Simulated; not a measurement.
**96-atom supercell of baddeleyite HfO2 with displaced atoms, uniform strain +3.3 %**

Aim: forces and frontier levels of a cell whose atoms are off their sites, by PBE and r²SCAN.

Method: density functional theory, PAW datasets, plane waves.

## (1) The starting cell

96 atoms (32 Hf, 64 O); a = 10.528 Å, b = 10.695 Å, c = 10.889 Å, α = 90.00°, β = 99.61°, γ = 90.00°. All atoms were shaken off their sites by about 0.04 Å along each axis.

The runs, in order: (2) PBE single point at the single k point (¼, ¼, ¼), on 1 × NVIDIA H100 80GB HBM3 with 4 threads of AMD EPYC 7R13; (3) r²SCAN single point at the single k point (¼, ¼, ¼), on 1 × NVIDIA H100 80GB HBM3 with 4 threads of AMD EPYC 7R13.

## (2) Single point with PBE

File in.yaml:

```yaml
crystal:
  lattice:
    - [10.528371, 0.000000, -0.029050]
    - [0.000000, 10.694704, 0.000000]
    - [-1.787762, 0.000000, 10.741418]
  atoms:
    - { symbol: Hf, position: [0.136858, 0.022466, 0.106536] }
    - { symbol: Hf, position: [0.135680, 0.019614, 0.608670] }
    - { symbol: Hf, position: [0.142363, 0.515776, 0.110497] }
    - { symbol: Hf, position: [0.140830, 0.525828, 0.611778] }
    - { symbol: Hf, position: [0.634398, 0.030035, 0.109354] }
    - { symbol: Hf, position: [0.639177, 0.024733, 0.605278] }
    - { symbol: Hf, position: [0.635072, 0.526283, 0.106746] }
    - { symbol: Hf, position: [0.640175, 0.520481, 0.600587] }
    - { symbol: Hf, position: [0.363709, 0.272165, 0.142063] }
    - { symbol: Hf, position: [0.359907, 0.269465, 0.646118] }
    - { symbol: Hf, position: [0.364747, 0.775100, 0.140458] }
    - { symbol: Hf, position: [0.367891, 0.773831, 0.645042] }
    - { symbol: Hf, position: [0.870063, 0.279293, 0.144276] }
    - { symbol: Hf, position: [0.858255, 0.275679, 0.646504] }
    - { symbol: Hf, position: [0.867897, 0.765738, 0.145823] }
    - { symbol: Hf, position: [0.858062, 0.767853, 0.647939] }
    - { symbol: Hf, position: [0.370109, 0.484465, 0.392662] }
    - { symbol: Hf, position: [0.362940, 0.474674, 0.894632] }
    - { symbol: Hf, position: [0.359304, 0.984201, 0.389964] }
    - { symbol: Hf, position: [0.353903, 0.979926, 0.898908] }
    - { symbol: Hf, position: [0.859718, 0.481467, 0.394966] }
    - { symbol: Hf, position: [0.858370, 0.480818, 0.900736] }
    - { symbol: Hf, position: [0.864382, 0.978924, 0.398008] }
    - { symbol: Hf, position: [0.856853, 0.978288, 0.896089] }
    - { symbol: Hf, position: [0.140452, 0.232625, 0.358204] }
    - { symbol: Hf, position: [0.140219, 0.225778, 0.859539] }
    - { symbol: Hf, position: [0.138854, 0.726515, 0.354026] }
    - { symbol: Hf, position: [0.132910, 0.724509, 0.853970] }
    - { symbol: Hf, position: [0.636659, 0.228593, 0.352824] }
    - { symbol: Hf, position: [0.640951, 0.231104, 0.848863] }
    - { symbol: Hf, position: [0.636781, 0.728776, 0.354636] }
    - { symbol: Hf, position: [0.645835, 0.728765, 0.852480] }
    - { symbol: O, position: [0.030440, 0.170598, 0.167750] }
    - { symbol: O, position: [0.035771, 0.166995, 0.670384] }
    - { symbol: O, position: [0.028497, 0.669727, 0.162649] }
    - { symbol: O, position: [0.036495, 0.663962, 0.673833] }
    - { symbol: O, position: [0.533529, 0.171724, 0.168631] }
    - { symbol: O, position: [0.533583, 0.166609, 0.671745] }
    - { symbol: O, position: [0.533443, 0.674291, 0.170881] }
    - { symbol: O, position: [0.534524, 0.681052, 0.674371] }
    - { symbol: O, position: [0.464808, 0.425482, 0.078265] }
    - { symbol: O, position: [0.466333, 0.418710, 0.582812] }
    - { symbol: O, position: [0.464467, 0.917970, 0.077070] }
    - { symbol: O, position: [0.465249, 0.915296, 0.579623] }
    - { symbol: O, position: [0.961825, 0.416526, 0.078248] }
    - { symbol: O, position: [0.966487, 0.417792, 0.583566] }
    - { symbol: O, position: [0.955640, 0.914542, 0.080267] }
    - { symbol: O, position: [0.966135, 0.917322, 0.579580] }
    - { symbol: O, position: [0.468172, 0.323069, 0.331958] }
    - { symbol: O, position: [0.464399, 0.331233, 0.827300] }
    - { symbol: O, position: [0.463165, 0.834609, 0.340815] }
    - { symbol: O, position: [0.458086, 0.834067, 0.832040] }
    - { symbol: O, position: [0.956765, 0.332791, 0.327044] }
    - { symbol: O, position: [0.962324, 0.324724, 0.827174] }
    - { symbol: O, position: [0.963896, 0.832372, 0.337249] }
    - { symbol: O, position: [0.958627, 0.829333, 0.818615] }
    - { symbol: O, position: [0.031373, 0.088920, 0.417061] }
    - { symbol: O, position: [0.036230, 0.081329, 0.930857] }
    - { symbol: O, position: [0.030884, 0.581163, 0.421418] }
    - { symbol: O, position: [0.032766, 0.574893, 0.923133] }
    - { symbol: O, position: [0.534292, 0.081285, 0.416254] }
    - { symbol: O, position: [0.536669, 0.081053, 0.919463] }
    - { symbol: O, position: [0.544740, 0.579818, 0.423980] }
    - { symbol: O, position: [0.535719, 0.581985, 0.914870] }
    - { symbol: O, position: [0.226117, 0.378022, 0.234853] }
    - { symbol: O, position: [0.221095, 0.371750, 0.742017] }
    - { symbol: O, position: [0.230730, 0.879522, 0.235826] }
    - { symbol: O, position: [0.220510, 0.876251, 0.741170] }
    - { symbol: O, position: [0.726554, 0.375796, 0.242605] }
    - { symbol: O, position: [0.720352, 0.384231, 0.741928] }
    - { symbol: O, position: [0.717603, 0.874359, 0.244785] }
    - { symbol: O, position: [0.719888, 0.880744, 0.737675] }
    - { symbol: O, position: [0.278562, 0.130375, 0.010264] }
    - { symbol: O, position: [0.278059, 0.128087, 0.507910] }
    - { symbol: O, position: [0.276891, 0.628340, 0.998766] }
    - { symbol: O, position: [0.272015, 0.627507, 0.505298] }
    - { symbol: O, position: [0.780288, 0.133197, 0.006739] }
    - { symbol: O, position: [0.775216, 0.124819, 0.505252] }
    - { symbol: O, position: [0.776440, 0.620074, 0.003745] }
    - { symbol: O, position: [0.783555, 0.629041, 0.508443] }
    - { symbol: O, position: [0.277559, 0.117092, 0.263669] }
    - { symbol: O, position: [0.278415, 0.125643, 0.754345] }
    - { symbol: O, position: [0.272919, 0.614855, 0.256884] }
    - { symbol: O, position: [0.275351, 0.625022, 0.761913] }
    - { symbol: O, position: [0.778098, 0.126703, 0.262157] }
    - { symbol: O, position: [0.782958, 0.123664, 0.762904] }
    - { symbol: O, position: [0.776870, 0.625808, 0.258963] }
    - { symbol: O, position: [0.774362, 0.623587, 0.758025] }
    - { symbol: O, position: [0.226658, 0.376509, 0.491177] }
    - { symbol: O, position: [0.218595, 0.376196, 0.981151] }
    - { symbol: O, position: [0.223030, 0.875625, 0.486376] }
    - { symbol: O, position: [0.223653, 0.874541, 0.992662] }
    - { symbol: O, position: [0.717570, 0.375096, 0.486193] }
    - { symbol: O, position: [0.726793, 0.371543, 0.992983] }
    - { symbol: O, position: [0.721470, 0.867620, 0.491708] }
    - { symbol: O, position: [0.728282, 0.866839, 0.991437] }
  symmetry: { detect: false }
kpoints:
  mp_grid: { grid: [1, 1, 1], shift: [0.25, 0.25, 0.25] }
hamiltonian:
  xc: pbe
scf:
  occupations: { method: fermi_dirac, width: 0.01 }
output:
  forces: true
  eigenvalues: true
  populations: true
  eigenstates: { kpoints: [[0.25, 0.25, 0.25]], e_range: [-6.0, 6.0], localisation: true }
  write_density: true
  write_potential: true
  elf: true
  volumetric_format: npy
```

Started as:

```bash
> dft run in.yaml --threads 4 --pin off --max-ram 42750MiB --runs-dir r --events-out ev --progress --plain --backend cuda --devices 0, --max-vram 37GiB
```

Log:

```text
Pseudopotentials: kind: paw
Functional definition: PBE
  parameter kappa = 0.804
  parameter beta = 0.06672455060314922
  exchange = pbe_x(kappa = kappa, mu = beta*pi^2/3)
  correlation = pbe_c(beta = beta)
Crystal: 96 atoms, lattice volume = 1208.905 Å³
Basis set: ecut = 420 eV, 23671 PW (Γ), exchange–correlation on 144×144×150 points (8 copies of the dense FFT grid, shifted against one another)
Bands: 730, of which v1, the nominal top of the filled ones, is band 608 counted from 1 (607 counted from 0)
Symmetry: 1 space group operations
k-points: 1
Non-local potential: Hf, projectors of the file, l = 0: 3, l = 1: 2, l = 2: 2, l = 3: 3
Non-local potential: O, projectors of the file, l = 0: 2, l = 1: 2, l = 2: 1
PAW form: soft (Blöchl's): semilocal exchange-correlation on the pseudo side does not see the compensation charge
PAW one-centre angular grid: Hf, 590 points (default); XC on 64 Gauss nodes
PAW one-centre angular grid: O, 110 points (default); XC on 64 Gauss nodes
Initial density: superposition of atomic densities (neutral atoms: chi_scale 0, normalization atom), corrected by the library's trained network
Initial wavefunctions: pseudopotential atomic-orbital guess
Functional: x = pbe(κ = 0.804, μ = 0.2195149727645171), c = pbe(β = 0.06672455060314922)
SCF iter   1: F=—  HF=-539566.797240 eV  |F-HF|=—  |Δ(HF+E_count)|=         —  Δρ=2.77e-3  dr2=6.11e-2  ethr=1.77e-3  ⟨swp⟩=4.0  Hψ=2147  notcnv=0  defer=67
preconditioner: auto → Resta (q_TF=auto, 2.731 Å⁻¹)  ε∞=5.2  [insulator: Δε(μ)=3.628 eV  Ē_g=17.671 eV  σ=0.010 eV  W_gap=1.00  n_scr=422 (ndim 8)  ℏωp=36.2 eV  f_vac=0.090  D(μ)=0.00/eV (n_scr^D=0)  ε∞_Penn≈5.2]
SCF iter   2: F=—  HF=-539566.805970 eV  |F-HF|=—  |Δ(HF+E_count)|=   8.73e-3  Δρ=1.45e-3  dr2=1.47e-2  ethr=5.02e-6  ⟨swp⟩=2.0  Hψ=1325  notcnv=0  defer=117
[... 5 lines of SCF cycles left out ...]
SCF iter   8: F=—  HF=-539566.819908 eV  |F-HF|=—  |Δ(HF+E_count)|=   1.97e-6  Δρ=9.54e-6  dr2=1.00e-6  ethr=1.28e-10  ⟨swp⟩=2.0  Hψ=1221  notcnv=0  defer=117
SCF iter   9: F=-539566.819908 eV  HF=-539566.819908 eV  |F-HF|=3.66e-8  |Δ(HF+E_count)|=   6.04e-8  Δρ=1.88e-6  dr2=5.73e-8  ethr=8.22e-12  ⟨swp⟩=13.0  Hψ=5709  notcnv=0
SCF 1 converged in 9 iterations: F = -539566.819908 eV  dr2 = 5.73e-8
NSCF: frozen V_eff on 1 k-points
SCF converged after 9 iterations
Free energy (F): -539566.819908 eV
Harris-Foulkes:  -539566.819908 eV  (|F-HF|=3.66e-8)
Internal energy: -539566.819908 eV  (E = F + TS)
E sigma→0 (E₀):  -539566.819908 eV
Fermi energy:    14.585693 eV
--- Per-component energies (eV) ---
  E_band       = -2050.051460
  E_kinetic    = 24492.861405
  E_local      = -204643.268158  (includes V_loc(G=0)·N_el)
  E_nonlocal   = -36732.928050
  E_hartree    = 92951.046058
  E_xc         = -14269.376459
  E_vxc        = -14472.989722  (∫ρ·V_xc dr)
  E_paw        = -231738.454225  (= ΣΔE_a)
  E_vpaw       = 43404.097087  (= ΣTr[D̂ρ^β])
  E_aug_tail   = 0.157274  (compensation charges beyond the density's cutoff)
  E_ewald      = -169626.857752
  E_smearing   = -0.000000  (= −TS)
  E_closure    = 0.000000  (closes the sum)
  Σ components = -539566.819908   (vs F -539566.819908, Δ=0.00e0)
--- Forces (eV/Å), atoms counted from 1 ---
  atom   1  Hf    -1.08831080    -0.20163855    -0.10593922
  atom   2  Hf     0.01219685     0.08277382    -0.86965823
  atom   3  Hf    -0.71031319     0.92411421    -2.11984068
  atom   4  Hf    -0.28373028    -0.91732112    -1.02169876
  atom   5  Hf     1.13132915    -0.90147768    -1.09179080
  atom   6  Hf    -0.75620662    -0.84804238    -0.94712661
  atom   7  Hf     0.51874191    -0.42224581    -0.92704515
  atom   8  Hf    -0.64503597     0.11027894     0.70493947
  atom   9  Hf     0.31187348     0.19644888     0.63214537
  atom  10  Hf     0.06455498     0.23062963    -0.08740742
  atom  11  Hf    -0.30369695     0.31332247     0.32247287
  atom  12  Hf    -0.53504999     0.95169644     0.73147965
  atom  13  Hf    -1.89003903    -1.57423301     0.59556480
  atom  14  Hf     1.75503047    -0.38501230     0.33947529
  atom  15  Hf    -1.69799961     1.28190759     0.39598904
  atom  16  Hf     0.61237957     0.90626567    -0.89328325
  atom  17  Hf    -0.54711013    -1.24682781     1.33643781
  atom  18  Hf     0.35878782     1.09839172    -0.59546771
  atom  19  Hf     0.42960255    -1.18704519     1.73421409
  atom  20  Hf     1.93587875    -0.79658985    -1.10743669
  atom  21  Hf     0.49879218    -0.40563097     0.38123192
  atom  22  Hf     0.70113064    -0.79698069    -0.52064721
  atom  23  Hf    -0.36041147     0.02314878    -0.10059555
  atom  24  Hf     0.36223886     0.08904427     0.73971656
  atom  25  Hf    -1.04033616    -0.58318021     0.03000291
  atom  26  Hf    -1.28793627     0.49599276    -1.77867180
  atom  27  Hf    -0.79556018     0.61084915     0.64748344
  atom  28  Hf     0.37131227    -0.01968759    -0.30311532
  atom  29  Hf     1.10744026    -0.51780813     0.27141139
  atom  30  Hf    -0.65633591    -0.61588001     1.09525382
  atom  31  Hf     0.47534809     1.98298239    -0.01347190
  atom  32  Hf    -2.09414273     0.44513098     0.16818091
  atom  33  O      1.48357906    -0.47721101     0.66733826
  atom  34  O     -0.20118184    -0.06802756     0.46152577
  atom  35  O      1.73474968    -1.02374882     0.95937666
  atom  36  O     -0.47680861     0.32037089     0.23514454
  atom  37  O     -0.27200834     0.08048003     0.07037622
  atom  38  O      0.56682191     0.05636894     0.04120317
  atom  39  O      0.23493997    -0.70177697     0.22957802
  atom  40  O      1.19872214    -1.63067145    -0.51437519
  atom  41  O     -0.71399510    -0.86620999     0.24539015
  atom  42  O      0.32176261     0.60139807    -0.68364923
  atom  43  O     -0.03848856     0.29903846     0.29041025
  atom  44  O      0.38706460     0.94542973    -0.19677795
  atom  45  O      1.54890188     1.28760412    -0.10354361
  atom  46  O     -0.45648999    -0.04948006    -0.46596973
  atom  47  O      1.49619864     0.83292203    -0.17067839
  atom  48  O     -0.30805837    -0.07558784    -0.18293290
  atom  49  O     -1.45021308     1.51393726    -0.68658454
  atom  50  O      0.11633027    -0.04749604     0.04181905
  atom  51  O      0.49426409    -1.06567037    -1.37659936
  atom  52  O      0.35360463     0.01921289    -0.15954040
  atom  53  O      1.40938980     0.10917979     0.31933028
  atom  54  O     -0.23129014     0.43214581     0.19264712
  atom  55  O      0.78553507    -0.71916139    -1.08573168
  atom  56  O      0.15442999     0.36454527     1.14399626
  atom  57  O      0.52613047    -0.06058075     0.49833051
  atom  58  O      0.22248573    -0.21971681    -0.40073687
  atom  59  O      0.72663034     0.50400469    -0.04480378
  atom  60  O      0.32912193     0.61527239     0.09549144
  atom  61  O      0.19034697     0.09728816     0.50955710
  atom  62  O      0.05370151     0.32192375     0.64698418
  atom  63  O     -1.02433789    -0.30761785    -0.38219930
  atom  64  O      0.17005074    -0.05666984     0.81994838
  atom  65  O      0.42242230    -0.44959927     0.24229389
  atom  66  O      0.56884787     0.89977941    -0.37237986
  atom  67  O     -0.40822079    -0.31695263    -0.09557139
  atom  68  O     -0.07851938     0.71993612    -0.02091505
  atom  69  O     -0.52660426     1.23335848    -0.61554511
  atom  70  O      0.50514568    -0.28807742    -0.39763335
  atom  71  O      0.50009718     0.84314628    -0.47373794
  atom  72  O      0.39908781     0.17310934     0.31841733
  atom  73  O     -0.37286230     0.35398868     0.44532746
  atom  74  O     -0.55390729     0.57895426     0.16055012
  atom  75  O     -0.64195530     0.32767458     1.54569377
  atom  76  O      0.23171008     0.27567725     0.11037733
  atom  77  O     -0.80098873    -0.45486121     0.16744443
  atom  78  O     -0.54288538     0.74383579     0.98494010
  atom  79  O     -0.37438640     0.83740384     0.81478558
  atom  80  O     -0.81756022    -0.26068742     0.21755983
  atom  81  O     -0.76544482     1.23046546    -1.15787381
  atom  82  O     -0.62261609    -0.78918459     1.06444619
  atom  83  O     -0.10635452     0.33175110     0.09773667
  atom  84  O     -0.30459771    -1.00341037    -0.35927367
  atom  85  O     -0.83590090    -0.89423723    -0.40783252
  atom  86  O     -0.86583497    -0.09629979    -0.57960086
  atom  87  O     -0.55950222    -0.81194521    -0.09519762
  atom  88  O     -0.05934269    -0.20078306    -0.14182904
  atom  89  O      0.32860916    -0.54876178    -0.64362141
  atom  90  O      0.54148483    -0.52234789     1.20389773
  atom  91  O     -0.00601721    -0.59123024    -0.32364656
  atom  92  O     -0.12678795    -0.29001577    -0.26949391
  atom  93  O      0.46142768    -0.18475238     0.72949940
  atom  94  O     -0.25608826     0.02109943    -0.42051146
  atom  95  O      0.43628859    -0.00273137     0.21698727
  atom  96  O     -0.05503655    -0.21916139    -0.60237321
  max |Σ_I F_I| component: 4.78e-5 eV/Å
--- Band table (eV) ---
  k-point 0: bands = [... 596 lower levels ..., "12.1386", "12.1711", "12.1789", "12.2123", "12.2521", "12.2914", "12.3354", "12.3638", "12.4090", "12.4580", "12.6236", "12.7507", "16.4207", "16.5306", "16.6273", "16.7438", "16.7498", "16.8197", "16.8514", "16.9176", "16.9578", "16.9985", "17.0605", "17.0826", ... 110 higher levels ...]
--- Löwdin populations: 96 sites ---
  site symbol       q [e]
     0     Hf     24.5207
     1     Hf     24.5323
     2     Hf     24.5122
     3     Hf     24.5206
     4     Hf     24.5041
     5     Hf     24.5185
     6     Hf     24.5179
     7     Hf     24.5261
     8     Hf     24.5189
     9     Hf     24.5185
    10     Hf     24.5271
    11     Hf     24.5417
    12     Hf     24.5609
    13     Hf     24.5339
    14     Hf     24.5467
    15     Hf     24.5279
    16     Hf     24.4932
    17     Hf     24.5351
    18     Hf     24.5501
    19     Hf     24.5404
    20     Hf     24.5380
    21     Hf     24.5302
    22     Hf     24.5244
    23     Hf     24.5064
    24     Hf     24.5110
    25     Hf     24.5288
    26     Hf     24.5106
    27     Hf     24.5084
    28     Hf     24.5447
    29     Hf     24.5258
    30     Hf     24.5316
    31     Hf     24.5339
    32      O      6.6632
    33      O      6.6702
    34      O      6.6523
    35      O      6.6411
    36      O      6.6286
    37      O      6.6577
    38      O      6.6563
    39      O      6.6607
    40      O      6.6576
    41      O      6.6781
    42      O      6.6457
    43      O      6.6607
    44      O      6.6368
    45      O      6.6725
    46      O      6.6665
    47      O      6.6666
    48      O      6.6669
    49      O      6.6654
    50      O      6.6773
    51      O      6.6777
    52      O      6.6656
    53      O      6.6786
    54      O      6.6670
    55      O      6.6743
    56      O      6.6615
    57      O      6.6632
    58      O      6.6697
    59      O      6.6740
    60      O      6.6721
    61      O      6.6915
    62      O      6.6493
    63      O      6.6772
    64      O      6.7000
    65      O      6.7055
    66      O      6.7117
    67      O      6.7182
    68      O      6.7241
    69      O      6.7025
    70      O      6.7343
    71      O      6.6968
    72      O      6.7014
    73      O      6.7100
    74      O      6.7183
    75      O      6.7153
    76      O      6.7173
    77      O      6.7136
    78      O      6.6954
    79      O      6.7082
    80      O      6.6990
    81      O      6.7045
    82      O      6.7092
    83      O      6.7055
    84      O      6.7210
    85      O      6.7013
    86      O      6.7118
    87      O      6.6974
    88      O      6.7182
    89      O      6.6965
    90      O      6.7227
    91      O      6.7097
    92      O      6.7060
    93      O      6.7154
    94      O      6.7105
    95      O      6.7103
  spilling = 0.002633 (of n_electrons = 1216.000000)
```

It took 19 s on 1 × NVIDIA H100 80GB HBM3 with 4 threads of AMD EPYC 7R13, shared host; peak host memory 2.1 GiB.

At the single k point (¼, ¼, ¼) the filled levels end at 12.751 eV and the empty ones begin at 16.421 eV, a spacing of 3.67 eV.

The states next to the gap (eigenstates.tsv), from the top filled level:

```csv
level (eV),spin,filling,atoms sharing it,main element,its share,largest atom
-0.29,both,2.00,18.6,O,0.95,O44 (0.15)
-0.13,both,2.00,14.3,O,0.97,O34 (0.14)
0.00,both,2.00,6.6,O,0.96,O52 (0.31)
3.67,both,0.00,28.8,Hf,0.63,Hf9 (0.11)
3.78,both,0.00,35.4,Hf,0.62,Hf9 (0.10)
3.88,both,0.00,31.7,Hf,0.63,Hf9 (0.12)
3.99,both,0.00,42.8,Hf,0.62,–
4.00,both,0.00,36.0,Hf,0.62,–
```

Root-mean-square force by element: Hf 1.53, O 1.09 eV/Å; the largest is 2.53 eV/Å.

Density in a lattice plane of the grid's cell (edges 10.53 and 10.69 Å, at 0.341 of the third edge), which holds Hf and O.

Ten even steps from '0' (0.03 e/Å³) to '9' (23.76 e/Å³):
```
000000002100000000001100
000000000000000000000000
100000000012100000000012
100000000001100100000002
002960000000003960000000
002860000000002850000000
000000000000000000000000
000000000000000000000000
000000000000000000000000
000000002300000000002200
000000001200000000001100
000000000000000000000000
100000000002100000000012
000110000002100100000001
002971000000003960000000
001650000000002850000000
000000000000000000000000
000000000000000000000000
000000000000000000000000
000000003300000000001200
```
Columns run along the first of these edges and rows up along the second, over one cell in 24 and 20 even steps from the bottom left corner. Atoms in the plane (fractional): Hf at (0.14, 0.73), Hf at (0.64, 0.23), Hf at (0.64, 0.73), O at (0.47, 0.32), O at (0.46, 0.83), O at (0.96, 0.83).

ELF in the same plane.

Ten even steps from '0' (0.01) to '9' (0.85):
```
100000048831100001138731
851001211159850013311159
882001210695881003420595
962651000698953651100697
628996000267529996000167
018996011000018995132000
322541365100212541476101
774002564103774102564105
775101213412776101113314
231000039961231000059940
100000027841100001048731
850001211138850002311159
981001210497882002320696
953772000697863661000798
518997000278728996000267
017995121000018995132000
431431576101322541576102
885102675105885102575105
875101223313886101112214
221000059950231000048840
```
Columns run along the first of these edges and rows up along the second, over one cell in 24 and 20 even steps from the bottom left corner. Atoms in the plane (fractional): Hf at (0.14, 0.73), Hf at (0.64, 0.23), Hf at (0.64, 0.73), O at (0.47, 0.32), O at (0.46, 0.83), O at (0.96, 0.83).

Both are smooth fields of the valence electrons: close to the nuclei they are not physical.

Outside the cores ELF peaks at 0.85 in the shell around O, 0.6 Å from O; 0.84 beside O, off the lines to its neighbours, 0.7 Å from O.

(Continued in part 2 of 2.)
